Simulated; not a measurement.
# Ru3Rh: what a guessed cell relaxes into

The task: take a trial cell of Ru3Rh to zero force and stress.

Method: DFT PBE, scalar-relativistic, plane waves, PAW.

### 1 The system as given

It takes space group P6/mmm (No. 191, hexagonal). Conventional cell: a = 3.829 Å, b = 3.829 Å, c = 4.140 Å, α = 90.00°, β = 90.00°, γ = 120.00°. Ru (site symmetry -6m2) has 6 Ru at 2.21 Å as nearest neighbours. Around Ru (site symmetry 6/mmm) lie 2 Rh at 2.07 Å and 6 Ru at 2.21 Å. Rh (site symmetry 6/mmm) has 2 Ru at 2.07 Å as nearest neighbours.

Coordinates:

```
Ru Rh
1.0
     3.82892    0.00000    0.00000
    -1.91446    3.31594    0.00000
     0.00000    0.00000    4.14001
Ru Rh
3 1
Cartesian
  0.0000 2.2106 2.0700
  1.9145 1.1053 2.0700
  0.0000 0.0000 2.0700
  0.0000 0.0000 0.0000
```

The cell is invented: random cell by space group and Wyckoff sites (P6/mmm, No. 191). The dimensions are guesses.

### 2 A first look at the guess

Contents of input.yaml:

```yaml
crystal:
  lattice:
    - [3.82892151, 0.0, 0.0]
    - [-1.91446075, 3.3159433, 0.0]
    - [0.0, 0.0, 4.14001029]
  atoms:
    - { symbol: Ru, position: [0.33333333, 0.66666667, 0.5] }
    - { symbol: Ru, position: [0.66666667, 0.33333333, 0.5] }
    - { symbol: Ru, position: [0.0, 0.0, 0.5] }
    - { symbol: Rh, position: [0.0, 0.0, 0.0] }
basis:
  ecutwfc: 420
kpoints:
  mp_grid: { grid: [6, 6, 4] }
hamiltonian:
  xc: pbe
scf:
  occupations: { method: gaussian, width: 0.1 }
  lower_state_search: "off"
output:
  forces: true
  stress: true
  eigenvalues: true
```

Started as:

```
dft run input.yaml --threads 1 --pin off --max-ram 2560MiB --backend cpu --events-out ev --progress --plain --runs-dir out
```

Output (excerpt; [...] marks lines left out):

```text
Warning: RAYON_NUM_THREADS=1 ignored (pool sized by the plan → 1); use --threads N
[...]
Pseudopotentials: kind: paw
Pseudopotential: Ru, paw, valence charge 16, recommended cutoff 420 eV (normal), Ru.paw
Pseudopotential: Rh, paw, valence charge 17, recommended cutoff 420 eV (normal), Rh.paw
Functional definition: PBE
[...]
Crystal: 4 atoms, lattice volume = 52.564 Å³
Basis set: ecut = 420 eV, 1033 PW (Γ), exchange–correlation on 54×54×60 points (8 copies of the dense FFT grid, shifted against one another)
Bands: 39, of which v1, the nominal top of the filled ones, is band 33 counted from 1 (32 counted from 0)
Symmetry: 24 space group operations
Space group: P6/mmm (ITA 191), of the structure as read, at distance tolerance 3.7e-5 Å
k-points: 21 of 144
[...]
SCF iter   1: F=—  HF=-24023.209761 eV  |F-HF|=—  |Δ(HF+E_count)|=         —  Δρ=3.77e-2  dr2=1.23e0  ethr=1.77e-3  ⟨swp⟩=6.2  Hψ=3073  notcnv=0
[...]
SCF iter   8: F=-24023.052967 eV  HF=-24023.052967 eV  |F-HF|=1.18e-8  |Δ(HF+E_count)|=   7.38e-8  Δρ=7.14e-6  dr2=2.77e-8  ethr=1.54e-10  ⟨swp⟩=9.7  Hψ=3769  notcnv=0
[...]
SCF converged after 8 iterations
Free energy (F): -24023.052967 eV
[...]
E sigma→0 (E₀):  -24023.045681 eV
Entropy (-TS):   -0.014572 eV (-3.643 meV/atom)
Fermi energy:    24.554354 eV
[...]
--- Forces (eV/Å), atoms counted from 1 ---
  atom   1  Ru     0.00000000    -0.00000000     0.00000000
  atom   2  Ru    -0.00000000     0.00000000     0.00000000
  atom   3  Ru    -0.00000000    -0.00000000     0.00000000
  atom   4  Rh     0.00000000    -0.00000000     0.00000000
[...]
--- Stress (GPa, compression-positive) ---
      193.876863      -0.000000       0.000000
        0.000000     193.876863       0.000000
        0.000000       0.000000     114.239791
  P = ⅓ Tr σ = 167.3312 GPa (1673.312 kbar)
--- Band table (eV; the first three rows and the last of 21) ---
[...]
```

It took 2.9 s on 1 thread of Intel Xeon at 2.70GHz, shared host; peak memory 0.36 GiB.

From the probe: pressure 167.3 GPa, largest force 0.00 eV/Å, gap on this mesh none (metal). A guess like this is first relaxed loosely on the coarse mesh.

### 3 Rough relaxation on the coarse mesh

input.yaml, as its differences from that of step 2:

```diff
@@ -23 +23,6 @@
   eigenvalues: true
+relax:
+  adjacent_minimum: "off"
+  f_tol: 0.04
+  max_steps: 70
+  cell: { stress_tol: 0.4 }
```

Started as:

```
dft run input.yaml --threads 1 --pin off --max-ram 2560MiB --backend cpu --events-out ev --progress --plain --runs-dir out
```

Output:

```text
Warning: RAYON_NUM_THREADS=1 ignored (pool sized by the plan → 1); use --threads N
Engine: dft, x86_64-unknown-linux-gnu
[... 4 set-up lines as earlier in the session ...]
  parameter kappa = 0.804
  parameter beta = 0.06672455060314922
  exchange = pbe_x(kappa = kappa, mu = beta*pi^2/3)
  correlation = pbe_c(beta = beta)
Crystal: 4 atoms, lattice volume = 52.564 Å³
Basis set: ecut = 420 eV, 1033 PW (Γ), exchange–correlation on 54×54×60 points (8 copies of the dense FFT grid, shifted against one another)
Bands: 39, of which v1, the nominal top of the filled ones, is band 33 counted from 1 (32 counted from 0)
[... 2 set-up lines as earlier in the session ...]
k-points: 21 of 144
Non-local potential: Ru, projectors of the file, l = 0: 3, l = 1: 2, l = 2: 2, l = 3: 1
Non-local potential: Rh, projectors of the file, l = 0: 3, l = 1: 2, l = 2: 2, l = 3: 1
PAW form: soft (Blöchl's): semilocal exchange-correlation on the pseudo side does not see the compensation charge
PAW one-centre angular grid: Ru, 590 points (default); XC on 64 Gauss nodes
PAW one-centre angular grid: Rh, 590 points (default); XC on 64 Gauss nodes
Initial density: superposition of atomic densities (neutral atoms: chi_scale 0, normalization atom), corrected by the library's trained network
Initial wavefunctions: pseudopotential atomic-orbital guess
Functional: x = pbe(κ = 0.804, μ = 0.2195149727645171), c = pbe(β = 0.06672455060314922)
SCF iter   1: F=—  HF=-24023.209761 eV  |F-HF|=—  |Δ(HF+E_count)|=         —  Δρ=3.77e-2  dr2=1.23e0  ethr=1.77e-3  ⟨swp⟩=6.2  Hψ=3073  notcnv=0
preconditioner: auto → Kerker (q_TF=auto, 2.827 Å⁻¹)  [metal: Δε(μ)=0.006 eV  Ē_g=6.696 eV  σ=0.100 eV  W_gap=0.03  n_scr=20 (ndim 8)  ℏωp=29.4 eV  f_vac=0.000  D(μ)=3.17/eV (n_scr^D=28)]
SCF iter   2: F=—  HF=-24023.100363 eV  |F-HF|=—  |Δ(HF+E_count)|=   1.09e-1  Δρ=1.83e-2  dr2=3.42e-1  ethr=1.77e-3  ⟨swp⟩=1.7  Hψ=1022  notcnv=0  defer=4
SCF iter   3: F=—  HF=-24023.055765 eV  |F-HF|=—  |Δ(HF+E_count)|=   4.46e-2  Δρ=3.38e-3  dr2=1.52e-2  ethr=5.26e-4  ⟨swp⟩=2.0  Hψ=934  notcnv=0  defer=16
SCF iter   4: F=—  HF=-24023.052976 eV  |F-HF|=—  |Δ(HF+E_count)|=   2.79e-3  Δρ=1.08e-3  dr2=9.10e-4  ethr=2.34e-5  ⟨swp⟩=2.1  Hψ=1257  notcnv=0  defer=20
SCF iter   5: F=—  HF=-24023.052889 eV  |F-HF|=—  |Δ(HF+E_count)|=   8.78e-5  Δρ=4.25e-4  dr2=1.34e-4  ethr=1.40e-6  ⟨swp⟩=2.1  Hψ=1240  notcnv=0  defer=21
SCF iter   6: F=—  HF=-24023.052879 eV  |F-HF|=—  |Δ(HF+E_count)|=   9.38e-6  Δρ=1.23e-4  dr2=8.28e-6  ethr=2.06e-7  ⟨swp⟩=2.0  Hψ=1035  notcnv=0  defer=21
SCF iter   7: F=—  HF=-24023.052967 eV  |F-HF|=—  |Δ(HF+E_count)|=   8.77e-5  Δρ=3.02e-5  dr2=6.70e-7  ethr=1.27e-8  ⟨swp⟩=2.0  Hψ=1153  notcnv=0  defer=21
SCF iter   8: F=-24023.052967 eV  HF=-24023.052967 eV  |F-HF|=1.18e-8  |Δ(HF+E_count)|=   7.37e-8  Δρ=7.14e-6  dr2=2.77e-8  ethr=1.54e-10  ⟨swp⟩=9.7  Hψ=3769  notcnv=0
SCF 1 converged in 8 iterations: F = -24023.052967 eV  dr2 = 2.77e-8
relax step   1: F+E_penalty+E_count = -24023.05296693 eV  Δ(F+E_penalty+E_count) = +0.000e0 eV  max|allowed force component| = 1.272e-17 eV/Å  Δτ_max = 0.0000 Å  P = +167.331 GPa  Ω = 52.564 Å³  (8 SCF iters, dr2 threshold 1.00e-7 eV, accepted)
Crystal: 4 atoms, lattice volume = 59.777 Å³
Basis set: ecut = 420 eV, 1179 PW (Γ), exchange–correlation on 54×54×60 points (8 copies of the dense FFT grid, shifted against one another)
Initial density: handed on by an earlier stage of this run
Initial wavefunctions: those handed on with the density
iter 1 solved again at ethr=7.71e-4 eV; its pass at ethr=3.10e-3 eV (dr2=5.01e-1 eV) is discarded
SCF iter   1: F=—  HF=-24028.782546 eV  |F-HF|=—  |Δ(HF+E_count)|=         —  Δρ=2.14e-2  dr2=5.01e-1  ethr=7.71e-4  ⟨swp⟩=1.0  Hψ=4154  notcnv=0
preconditioner: auto → Kerker (q_TF=auto, 2.767 Å⁻¹)  [metal: Δε(μ)=0.026 eV  Ē_g=5.767 eV  σ=0.100 eV  W_gap=0.15  n_scr=20 (ndim 8)  ℏωp=27.6 eV  f_vac=0.005  D(μ)=3.92/eV (n_scr^D=28)]
SCF iter   2: F=—  HF=-24028.745801 eV  |F-HF|=—  |Δ(HF+E_count)|=   3.67e-2  Δρ=1.00e-2  dr2=1.33e-1  ethr=7.71e-4  ⟨swp⟩=1.8  Hψ=881  notcnv=0
SCF iter   3: F=—  HF=-24028.731235 eV  |F-HF|=—  |Δ(HF+E_count)|=   1.46e-2  Δρ=1.79e-3  dr2=4.77e-3  ethr=2.04e-4  ⟨swp⟩=1.8  Hψ=846  notcnv=0
SCF iter   4: F=—  HF=-24028.730430 eV  |F-HF|=—  |Δ(HF+E_count)|=   8.05e-4  Δρ=5.93e-4  dr2=5.30e-4  ethr=7.34e-6  ⟨swp⟩=1.8  Hψ=1184  notcnv=0  defer=1
SCF iter   5: F=—  HF=-24028.730334 eV  |F-HF|=—  |Δ(HF+E_count)|=   9.58e-5  Δρ=2.28e-4  dr2=4.73e-5  ethr=8.15e-7  ⟨swp⟩=2.0  Hψ=1087  notcnv=0  defer=1
SCF iter   6: F=—  HF=-24028.730388 eV  |F-HF|=—  |Δ(HF+E_count)|=   5.32e-5  Δρ=7.90e-5  dr2=5.88e-6  ethr=7.28e-8  ⟨swp⟩=2.0  Hψ=1049  notcnv=0  defer=1
SCF iter   7: F=-24028.730388 eV  HF=-24028.730388 eV  |F-HF|=3.38e-8  |Δ(HF+E_count)|=   7.50e-7  Δρ=1.62e-5  dr2=1.18e-7  ethr=6.15e-10  ⟨swp⟩=6.5  Hψ=3733  notcnv=0
SCF 2 converged in 7 iterations: F = -24028.730388 eV  dr2 = 1.18e-7
relax step   2: F+E_penalty+E_count = -24028.73038832 eV  Δ(F+E_penalty+E_count) = -5.677e0 eV  max|allowed force component| = 2.486e-17 eV/Å  Δτ_max = 0.0000 Å  P = +84.878 GPa  Ω = 59.777 Å³  energy of the carried Pulay correction = -6.136e-3 eV  (7 SCF iters, dr2 threshold 4.00e-7 eV, accepted)
Crystal: 4 atoms, lattice volume = 67.833 Å³
Basis set: ecut = 420 eV, 1281 PW (Γ), exchange–correlation on 54×54×60 points (8 copies of the dense FFT grid, shifted against one another)
iter 1 solved again at ethr=6.46e-4 eV; its pass at ethr=3.10e-3 eV (dr2=4.20e-1 eV) is discarded
SCF iter   1: F=—  HF=-24031.665494 eV  |F-HF|=—  |Δ(HF+E_count)|=         —  Δρ=1.79e-2  dr2=4.21e-1  ethr=6.46e-4  ⟨swp⟩=1.0  Hψ=3908  notcnv=0
preconditioner: auto → LDOS  [metal: Δε(μ)=0.046 eV  Ē_g=4.928 eV  σ=0.100 eV  W_gap=0.25  n_scr=20 (ndim 8)  ℏωp=25.9 eV  f_vac=0.025  D(μ)=4.87/eV (n_scr^D=58)  β→1.0]
SCF iter   2: F=—  HF=-24031.633301 eV  |F-HF|=—  |Δ(HF+E_count)|=   3.22e-2  Δρ=5.65e-3  dr2=1.52e-2  ethr=6.46e-4  ⟨swp⟩=2.0  Hψ=948  notcnv=0
SCF iter   3: F=—  HF=-24031.633417 eV  |F-HF|=—  |Δ(HF+E_count)|=   1.17e-4  Δρ=2.25e-3  dr2=4.65e-3  ethr=2.34e-5  ⟨swp⟩=2.0  Hψ=1423  notcnv=0  defer=1
SCF iter   4: F=—  HF=-24031.632835 eV  |F-HF|=—  |Δ(HF+E_count)|=   5.82e-4  Δρ=8.08e-4  dr2=6.30e-4  ethr=7.15e-6  ⟨swp⟩=2.5  Hψ=1148  notcnv=0  defer=1
SCF iter   5: F=—  HF=-24031.632784 eV  |F-HF|=—  |Δ(HF+E_count)|=   5.15e-5  Δρ=1.64e-4  dr2=1.82e-5  ethr=9.69e-7  ⟨swp⟩=1.4  Hψ=839  notcnv=0  defer=1
SCF iter   6: F=—  HF=-24031.632830 eV  |F-HF|=—  |Δ(HF+E_count)|=   4.59e-5  Δρ=3.52e-5  dr2=7.35e-7  ethr=2.80e-8  ⟨swp⟩=2.1  Hψ=1186  notcnv=0  defer=1
SCF iter   7: F=-24031.632830 eV  HF=-24031.632830 eV  |F-HF|=3.02e-8  |Δ(HF+E_count)|=   3.60e-8  Δρ=1.03e-5  dr2=5.58e-8  ethr=6.15e-10  ⟨swp⟩=6.5  Hψ=3303  notcnv=0
SCF 3 converged in 7 iterations: F = -24031.632830 eV  dr2 = 5.58e-8
relax step   3: F+E_penalty+E_count = -24031.63282968 eV  Δ(F+E_penalty+E_count) = -2.902e0 eV  max|allowed force component| = 1.850e-17 eV/Å  Δτ_max = 0.0000 Å  P = +33.116 GPa  Ω = 67.833 Å³  energy of the carried Pulay correction = -1.214e-2 eV  (7 SCF iters, dr2 threshold 4.00e-7 eV, accepted)
[... 12 lines left out ...]
relax step   4: F+E_penalty+E_count = -24032.42740105 eV  Δ(F+E_penalty+E_count) = -7.946e-1 eV  max|allowed force component| = 6.361e-18 eV/Å  Δτ_max = 0.0000 Å  P = +7.900 GPa  Ω = 74.220 Å³  energy of the carried Pulay correction = -1.636e-2 eV  (7 SCF iters, dr2 threshold 4.00e-7 eV, accepted)
[... 11 lines left out ...]
relax step   5: F+E_penalty+E_count = -24032.48830662 eV  Δ(F+E_penalty+E_count) = -6.091e-2 eV  max|allowed force component| = 6.939e-18 eV/Å  Δτ_max = 0.0000 Å  P = -0.736 GPa  Ω = 77.000 Å³  energy of the carried Pulay correction = -1.805e-2 eV  (6 SCF iters, dr2 threshold 4.00e-7 eV, accepted)
[... 8 lines left out ...]
relax step   6: F+E_penalty+E_count = -24032.48957439 eV  Δ(F+E_penalty+E_count) = -1.268e-3 eV  max|allowed force component| = 5.204e-18 eV/Å  Δτ_max = 0.0000 Å  P = -0.030 GPa  Ω = 76.818 Å³  energy of the carried Pulay correction = -1.796e-2 eV  (4 SCF iters, dr2 threshold 4.00e-7 eV, accepted)
[... 13 lines left out ...]
relax step   7: F+E_penalty+E_count = -24032.65927104 eV  Δ(F+E_penalty+E_count) = -1.697e-1 eV  max|allowed force component| = 9.252e-18 eV/Å  Δτ_max = 0.0000 Å  P = +4.088 GPa  Ω = 76.818 Å³  stress off target by 4.73e0 GPa  SCF on the basis re-selected at this cell (its energy is not comparable with the rows above)  (8 SCF iters)
[... 12 lines left out ...]
relax step   8: F+E_penalty+E_count = -24032.68150576 eV  Δ(F+E_penalty+E_count) = -2.223e-2 eV  max|allowed force component| = 7.083e-18 eV/Å  Δτ_max = 0.0000 Å  P = +0.847 GPa  Ω = 78.272 Å³  energy of the carried Pulay correction = -7.062e-4 eV  (6 SCF iters, dr2 threshold 4.00e-7 eV, accepted)
[... 9 lines left out ...]
relax step   9: F+E_penalty+E_count = -24032.68239456 eV  Δ(F+E_penalty+E_count) = -8.888e-4 eV  max|allowed force component| = 6.939e-18 eV/Å  Δτ_max = 0.0000 Å  P = +0.046 GPa  Ω = 78.661 Å³  energy of the carried Pulay correction = -9.179e-4 eV  (5 SCF iters, dr2 threshold 4.00e-7 eV, accepted)
iter 1 solved again at ethr=1.95e-7 eV; its pass at ethr=3.10e-3 eV (dr2=1.27e-4 eV) is discarded
SCF iter   1: F=—  HF=-24032.682889 eV  |F-HF|=—  |Δ(HF+E_count)|=         —  Δρ=1.64e-4  dr2=9.05e-7  ethr=1.95e-7  ⟨swp⟩=3.8  Hψ=5253  notcnv=0
preconditioner: auto → LDOS  [metal: Δε(μ)=0.033 eV  Ē_g=4.065 eV  σ=0.100 eV  W_gap=0.18  n_scr=20 (ndim 8)  ℏωp=24.1 eV  f_vac=0.046  D(μ)=7.06/eV (n_scr^D=82)  β→1.0]
SCF iter   2: F=—  HF=-24032.683119 eV  |F-HF|=—  |Δ(HF+E_count)|=   2.30e-4  Δρ=1.65e-5  dr2=1.37e-7  ethr=1.39e-9  ⟨swp⟩=2.0  Hψ=1507  notcnv=0
SCF iter   3: F=—  HF=-24032.683119 eV  |F-HF|=—  |Δ(HF+E_count)|=   3.50e-8  Δρ=6.98e-6  dr2=2.26e-8  ethr=2.11e-10  ⟨swp⟩=2.0  Hψ=1508  notcnv=0
SCF iter   4: F=-24032.683119 eV  HF=-24032.683119 eV  |F-HF|=4.11e-10  |Δ(HF+E_count)|=   7.08e-9  Δρ=1.45e-6  dr2=1.32e-9  ethr=3.94e-12  ⟨swp⟩=4.0  Hψ=3574  notcnv=0
SCF 10 converged in 4 iterations: F = -24032.683119 eV  dr2 = 1.32e-9
relax step  10: F+E_penalty+E_count = -24032.68311887 eV  Δ(F+E_penalty+E_count) = -7.243e-4 eV  max|allowed force component| = 1.041e-17 eV/Å  Δτ_max = 0.0000 Å  P = +0.018 GPa  Ω = 78.661 Å³  stress off target by 2.83e-2 GPa  SCF on the basis re-selected at this cell (its energy is not comparable with the rows above)  (4 SCF iters)
basis re-selected at this cell: Δ(F+E_penalty+E_count) = -7.243e-4 eV, ΔP = -0.028 GPa vs the last step (what re-selecting the basis moved, of the pressure what is left beyond the Pulay correction that the steps carried, after the strain that the cell walked since its last selection, with what the two solves' SCF thresholds leave and, on support functions, any second-order correction that the steps lacked; it is no measure of the basis error at this ecutwfc). This SCF's stress stands 2.83e-2 GPa from its target on what of the cell is left free (relax.cell.stress_tol is 4.00e-1 GPa) and its largest allowed force component is 1.04e-17 eV/Å (relax.f_tol is 4.00e-2 eV/Å): within both
SCF converged after 4 iterations
Free energy (F): -24032.683119 eV
Harris-Foulkes:  -24032.683119 eV  (|F-HF|=4.11e-10)
Internal energy: -24032.647819 eV  (E = F + TS)
E sigma→0 (E₀):  -24032.665469 eV
Entropy (-TS):   -0.035300 eV (-8.825 meV/atom)
Fermi energy:    14.548509 eV
--- Per-component energies (eV) ---
  E_band       = -780.866691
  E_kinetic    = 2114.120682
  E_local      = -8380.292121  (includes V_loc(G=0)·N_el)
  E_nonlocal   = 1393.507597
  E_hartree    = 3010.635256
  E_xc         = -786.839857
  E_vxc        = -986.925825  (∫ρ·V_xc dr)
  E_paw        = -13973.216588  (= ΣΔE_a)
  E_vpaw       = -942.550709  (= ΣTr[D̂ρ^β])
  E_aug_tail   = 0.000331  (compensation charges beyond the density's cutoff)
  E_ewald      = -7410.563117
  E_smearing   = -0.035300  (= −TS)
  E_closure    = -0.000000  (closes the sum)
  Σ components = -24032.683119   (vs F -24032.683119, Δ=0.00e0)
--- Forces (eV/Å), atoms counted from 1 ---
  atom   1  Ru     0.00000000    -0.00000000     0.00000000
  atom   2  Ru    -0.00000000     0.00000000     0.00000000
  atom   3  Ru     0.00000000     0.00000000     0.00000000
  atom   4  Rh    -0.00000000    -0.00000000     0.00000000
  max |Σ_I F_I| component: 4.63e-18 eV/Å
--- Stress (GPa, compression-positive) ---
        0.028298      -0.000000       0.000000
       -0.000000       0.028298       0.000000
        0.000000       0.000000      -0.002944
  P = ⅓ Tr σ = 0.0179 GPa (0.179 kbar)
--- Band table (eV; the first three rows and the last of 21) ---
  k-point 0: bands = ["-63.5933", "-58.6889", "-58.0772", "-57.9406", "-32.4112", "-31.1651", "-31.1651", "-28.7999", "-28.7999", "-28.6349", "-28.4141", "-28.4141", "-27.9183", "-27.7899", "-27.6566", "-27.6566", "8.1844", "8.7379", "9.9517", "9.9517", "11.3723", "11.7161", "11.7161", "12.1636", "12.1636", "12.2459", "12.2459", "12.4665", "12.4665", "13.6769", "13.6769", "14.3819", "14.6058", "14.6058", "15.8308", "15.8308", "16.1180", "16.3320", "21.8189"]
  k-point 1: bands = ["-63.5920", "-58.6915", "-58.0773", "-57.9406", "-32.3175", "-31.1632", "-31.1632", "-28.8026", "-28.8026", "-28.7592", "-28.4141", "-28.4141", "-27.9195", "-27.7901", "-27.6567", "-27.6567", "8.3710", "9.6474", "10.3834", "10.3834", "11.6145", "11.7349", "11.7349", "12.0637", "12.0637", "12.1115", "12.1115", "12.4723", "12.4723", "13.7980", "13.7980", "14.0586", "14.0586", "14.5070", "14.5617", "15.4967", "15.5298", "15.5298", "22.8453"]
  k-point 2: bands = ["-63.5908", "-58.6941", "-58.0774", "-57.9406", "-32.2171", "-31.1612", "-31.1612", "-28.8903", "-28.8054", "-28.8054", "-28.4141", "-28.4141", "-27.9206", "-27.7902", "-27.6570", "-27.6570", "8.5173", "11.3727", "11.3727", "11.4612", "11.4612", "11.7640", "11.7640", "11.9857", "11.9857", "11.9971", "12.0628", "12.2578", "12.4756", "12.4756", "13.3810", "13.3810", "13.8989", "13.9020", "13.9020", "14.6399", "15.3955", "15.3955", "23.4995"]
  k-point 20: bands = ["-63.5908", "-58.6745", "-58.0201", "-58.0201", "-32.2171", "-31.1619", "-31.1619", "-28.8805", "-28.8165", "-28.8165", "-28.4825", "-27.9346", "-27.9346", "-27.8610", "-27.8610", "-27.7594", "9.4161", "9.4161", "9.4594", "10.7334", "10.7334", "10.9742", "11.8294", "11.8294", "12.3966", "12.5254", "13.3493", "13.3493", "13.8168", "13.8168", "14.5182", "14.5182", "14.6602", "14.9475", "15.6387", "15.6387", "15.8492", "16.3010", "16.3010"]
--- Relaxed structure (8 steps of the walk, 8 accepted, 2 SCFs on fresh bases) ---
  F+E_penalty+E_count = -24032.68311887 eV   max|allowed force component| = 1.041e-17 eV/Å   (the final SCF, on the basis selected at the relaxed cell)
  cell:  # Å, volume = 78.6610 Å³
    - [4.429986619093696, -3.3399143657912067e-9, 0.0]
    - [-2.214993306654397, 3.8364809522302354, 0.0]
    - [0.0, 0.0, 4.6283275739186]
  atoms:
    - { symbol: Ru, position: [0.33333333333333326, 0.6666666666666666, 0.5] }
    - { symbol: Ru, position: [0.6666666666666664, 0.3333333333333332, 0.5] }
    - { symbol: Ru, position: [1.0003984918284572e-35, 9.528898814609102e-36, 0.5] }
    - { symbol: Rh, position: [-5.3151617004157315e-36, -1.5125236662561649e-37, 0.0] }
```

Wall time 31 s (1 thread of Intel Xeon at 2.70GHz, shared host); peak memory 0.4 GiB.

Relaxation path:

```csv
step,energy from step 1 (eV/cell),largest force component (eV/Å),pressure (GPa),volume (Å³)
1,0.0000,0.0000,167.33,52.56
2,-5.6774,0.0000,84.88,59.78
3,-8.5799,0.0000,33.12,67.83
4,-9.3744,0.0000,7.90,74.22
5,-9.4353,0.0000,-0.74,77.00
6,-9.4366,0.0000,-0.03,76.82
7,-9.6063,0.0000,4.09,76.82
8,-9.6285,0.0000,0.85,78.27
9,-9.6294,0.0000,0.05,78.66
10,-9.6302,0.0000,0.02,78.66
```

Step 1 is the start. Steps 7, 10 each repeat the geometry before them on a plane-wave basis chosen anew, so the energy can jump there without any move.

|  | before | after | change |
| --- | --- | --- | --- |
| a (Å) | 3.829 | 4.430 | +15.7 % |
| b (Å) | 3.829 | 4.430 | +15.7 % |
| c (Å) | 4.140 | 4.628 | +11.8 % |
| volume (Å³/atom) | 13.14 | 19.67 | +49.6 % |
| shortest distance (Å) | 2.070 | 2.314 | +11.8 % |
| space group (0.01 Å) | P6/mmm | P6/mmm | same |

The run keeps the 24 symmetry operations of the start, so it could not have lowered the symmetry.

(Continued in part 2 of 2.)
